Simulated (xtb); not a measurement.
# C3H7N (allylamine) at GFN1-xTB

Aim: the electronic atomisation energy of C3H7N (allylamine) at GFN1-xTB, from 4 runs. 

The calculation is run with xtb 6.7.1.

1 further run of the same task is left out (set aside as unsound or not needed).

### 1 The system as given

C3H7N has 11 atoms, charge 0, and is taken as a singlet. SMILES: `C=CCN`. The shape is that of a PBE0-D4/def2-TZVP optimisation. This is one conformer, not always the lowest.

Bond lengths: C1–C2 1.324 Å, C2–C3 1.493 Å, C3–N4 1.460 Å, C1–H5 1.084 Å, C1–H6 1.086 Å, C2–H7 1.090 Å, C3–H8 1.104 Å, C3–H9 1.094 Å, N4–H10 1.013 Å, N4–H11 1.013 Å. Some angles: C1–C2–C3 125.0°, C2–C3–N4 110.9°, C1–C2–H7 119.2°, C3–C2–H7 115.8°, C2–C1–H5 121.7°, C2–C1–H6 121.3°, C2–C3–H8 108.2°, C2–C3–H9 109.2°, N4–C3–H8 113.1°, N4–C3–H9 108.5°.

### 2 Energy and gradient at GFN1-xTB

Contents of mol.coord:

```
$coord
     -2.746716922144      2.169594563683      0.126422677737  c
     -1.483246035219      0.014928836385      0.268152137084  c
      1.315060410127     -0.205980147584      0.543863178667  c
      2.381999780091     -1.750453309241     -1.477387884232  n
     -4.788188054577      2.210790593200     -0.034015070243  h
     -1.779366118948      3.978251437562      0.166862816804  h
     -2.520327732413     -1.763492419501      0.211460353346  h
      1.726075842233     -0.951666076362      2.447762249228  h
      2.159390042610      1.677887826055      0.444085639287  h
      4.260765493194     -1.989881609231     -1.203944513999  h
      1.597952410984     -3.497694084070     -1.454711170737  h
$end
```

Command:

```
xtb --grad -c 0 --gfn 1 -- mol.coord > run.log 2> xtb.err
```

Log:

```text
* xtb version 6.7.1
[...]
          :  # basis functions                  30          :
[...]
          :  # electrons                        24          :
[...]
          :  Hamiltonian                  GFN1-xTB          :
[...]
          :  net charge                          0          :
          :  unpaired electrons                  0          :
[...]
   *** convergence criteria satisfied after 9 iterations ***
[...]
         ::                     SUMMARY                     ::
         :::::::::::::::::::::::::::::::::::::::::::::::::::::
         :: total energy             -13.283284314637 Eh    ::
         :: gradient norm              0.015789225184 Eh/a0 ::
         :: HOMO-LUMO gap              4.480329986280 eV    ::
         ::.................................................::
         :: SCC energy               -13.473545056675 Eh    ::
         :: -> electrostatic           0.018600743008 Eh    ::
         :: repulsion energy           0.193197447409 Eh    ::
         :: dispersion energy         -0.002936705372 Eh    ::
         :: halogen bond corr.         0.000000000000 Eh    ::
         :: add. restraining           0.000000000000 Eh    ::
         :: total charge               0.000000000000 e     ::
         :::::::::::::::::::::::::::::::::::::::::::::::::::::
[...]
        12        2.0000           -0.4023104             -10.9474 (HOMO)
        13                         -0.2376613              -6.4671 (LUMO)
[...]
          | TOTAL ENERGY              -13.283284314637 Eh   |
          | GRADIENT NORM               0.015789225184 Eh/α |
          | HOMO-LUMO GAP               4.480329986280 eV   |
           -------------------------------------------------
[...]
```

Standard error:

```text
normal termination of xtb
```

Wall time 0.047 s (1 thread of AMD EPYC 9R14 (Zen 4), shared host).

### 3 The C atom: the energy at GFN1-xTB

Contents of coord:

```
$coord
      0.000000000000      0.000000000000      0.000000000000  c
$end
```

Command:

```
xtb coord -u 2 --scc --gfn 1 | tee out.txt
```

Log:

```text
* xtb version 6.7.1
[...]
          :  # basis functions                   4          :
[...]
          :  # electrons                         4          :
[...]
          :  Hamiltonian                  GFN1-xTB          :
[...]
          :  net charge                          0          :
          :  unpaired electrons                  2          :
[...]
   *** convergence criteria satisfied after 3 iterations ***
[...]
         ::                     SUMMARY                     ::
         :::::::::::::::::::::::::::::::::::::::::::::::::::::
         :: total energy              -1.739321808014 Eh    ::
         :: gradient norm              0.000000000000 Eh/a0 ::
         :: HOMO-LUMO gap              0.000000000000 eV    ::
         ::.................................................::
         :: SCC energy                -1.739321808014 Eh    ::
         :: -> electrostatic           0.000000000000 Eh    ::
         :: repulsion energy           0.000000000000 Eh    ::
         :: dispersion energy          0.000000000000 Eh    ::
         :: halogen bond corr.         0.000000000000 Eh    ::
         :: add. restraining           0.000000000000 Eh    ::
         :: total charge               0.000000000000 e     ::
         :::::::::::::::::::::::::::::::::::::::::::::::::::::
[...]
         3        0.6667           -0.3694331             -10.0528 (HOMO)
         4        0.6667           -0.3694331             -10.0528 (LUMO)
[...]
          | TOTAL ENERGY               -1.739321808014 Eh   |
          | GRADIENT NORM               0.000000000000 Eh/α |
          | HOMO-LUMO GAP               0.000000000000 eV   |
           -------------------------------------------------
[...]
```

Standard error:

```text
normal termination of xtb
```

Wall time 0.027 s (1 thread of AMD EPYC 9R14 (Zen 4), shared host).

### 4 The H atom: the energy at GFN1-xTB

Contents of coord:

```
$coord
      0.000000000000      0.000000000000      0.000000000000  h
$end
```

Command:

```
xtb coord --sp -c 0 -u 1 --gfn1 > coord.out
```

Log:

```text
* xtb version 6.7.1
[...]
          :  # basis functions                   2          :
[...]
          :  # electrons                         1          :
[...]
          :  Hamiltonian                  GFN1-xTB          :
[...]
          :  net charge                          0          :
          :  unpaired electrons                  1          :
[...]
   *** convergence criteria satisfied after 3 iterations ***
[...]
         ::                     SUMMARY                     ::
         :::::::::::::::::::::::::::::::::::::::::::::::::::::
         :: total energy              -0.401429474462 Eh    ::
         :: gradient norm              0.000000000000 Eh/a0 ::
         :: HOMO-LUMO gap              8.751550000000 eV    ::
         ::.................................................::
         :: SCC energy                -0.401429474462 Eh    ::
         :: -> electrostatic           0.000000000000 Eh    ::
         :: repulsion energy           0.000000000000 Eh    ::
         :: dispersion energy          0.000000000000 Eh    ::
         :: halogen bond corr.         0.000000000000 Eh    ::
         :: add. restraining           0.000000000000 Eh    ::
         :: total charge               0.000000000000 e     ::
         :::::::::::::::::::::::::::::::::::::::::::::::::::::
[...]
         1        1.0000           -0.4014295             -10.9235 (HOMO)
         2                         -0.0798159              -2.1719 (LUMO)
[...]
          | TOTAL ENERGY               -0.401429474462 Eh   |
          | GRADIENT NORM               0.000000000000 Eh/α |
          | HOMO-LUMO GAP               8.751550000000 eV   |
           -------------------------------------------------
[...]
```

Standard error:

```text
normal termination of xtb
```

Wall time 0.035 s (1 thread of AMD EPYC 9R14 (Zen 4), shared host).

### 5 The N atom: the energy at GFN1-xTB

Contents of xtb.inp:

```
$chrg 0
$spin 3
$end
```

Contents of coord:

```
$coord angs
     0.0000000     0.0000000     0.0000000  N
$end
```

Command:

```
xtb coord --json -I xtb.inp --gfn1 > xtb.out 2> xtb.err
```

Log:

```text
* xtb version 6.7.1
[...]
          :  # basis functions                   4          :
[...]
          :  # electrons                         5          :
[...]
          :  Hamiltonian                  GFN1-xTB          :
[...]
          :  net charge                          0          :
          :  unpaired electrons                  3          :
[...]
   *** convergence criteria satisfied after 3 iterations ***
[...]
         ::                     SUMMARY                     ::
         :::::::::::::::::::::::::::::::::::::::::::::::::::::
         :: total energy              -2.895257917053 Eh    ::
         :: gradient norm              0.000000000000 Eh/a0 ::
         :: HOMO-LUMO gap              0.000000000000 eV    ::
         ::.................................................::
         :: SCC energy                -2.895257917053 Eh    ::
         :: -> electrostatic           0.000000000000 Eh    ::
         :: repulsion energy           0.000000000000 Eh    ::
         :: dispersion energy          0.000000000000 Eh    ::
         :: halogen bond corr.         0.000000000000 Eh    ::
         :: add. restraining           0.000000000000 Eh    ::
         :: total charge               0.000000000000 e     ::
         :::::::::::::::::::::::::::::::::::::::::::::::::::::
[...]
         4        1.0000           -0.4736740             -12.8893 (HOMO)
      -------------------------------------------------------------
[...]
          | TOTAL ENERGY               -2.895257917053 Eh   |
          | GRADIENT NORM               0.000000000000 Eh/α |
          | HOMO-LUMO GAP              12.889326000000 eV   |
           -------------------------------------------------
[...]
```

Standard error:

```text
normal termination of xtb
```

Run time: 0.027 s. Hardware: 1 thread of AMD EPYC 9R14 (Zen 4), shared host.

### 6 Results

Level: GFN1-xTB.

| quantity | value |
| --- | --- |
| molecule: total energy | -13.28328 Eh |
| molecule: dipole moment | 2.10 D |
| molecule: HOMO energy | -10.95 eV |
| molecule: LUMO energy | -6.47 eV |
| molecule: HOMO–LUMO gap | 4.48 eV |
| molecule: dispersion energy | -7.71 kJ/mol |
| molecule: largest force on an atom | 0.539 eV/Å |
| C atom: total energy | -1.73932 Eh |
| C atom: dipole moment | 0.00 D |
| C atom: HOMO energy (partly filled) | -10.05 eV |
| C atom: LUMO energy | -10.05 eV |
| H atom: total energy | -0.40143 Eh |
| H atom: dipole moment | 0.00 D |
| H atom: HOMO energy (partly filled) | -10.92 eV |
| N atom: total energy | -2.89526 Eh |
| N atom: dipole moment | 0.00 D |
| N atom: HOMO energy (partly filled) | -12.89 eV |
| electronic atomisation energy | 64.220 eV |

The method runs without spin polarisation, so open shells lack the exchange term that lowers high spin: such energies come out too high. The largest force (molecule) is 0.54 eV/Å: the shape isn't a stationary point for this species at this level. Taking the molecule apart into free atoms costs 64.22 eV (1481 kcal/mol), before zero-point energy and without spin-orbit coupling. Tight-binding and semi-empirical models aren't fitted to free atoms, so this value can be far from the true one.
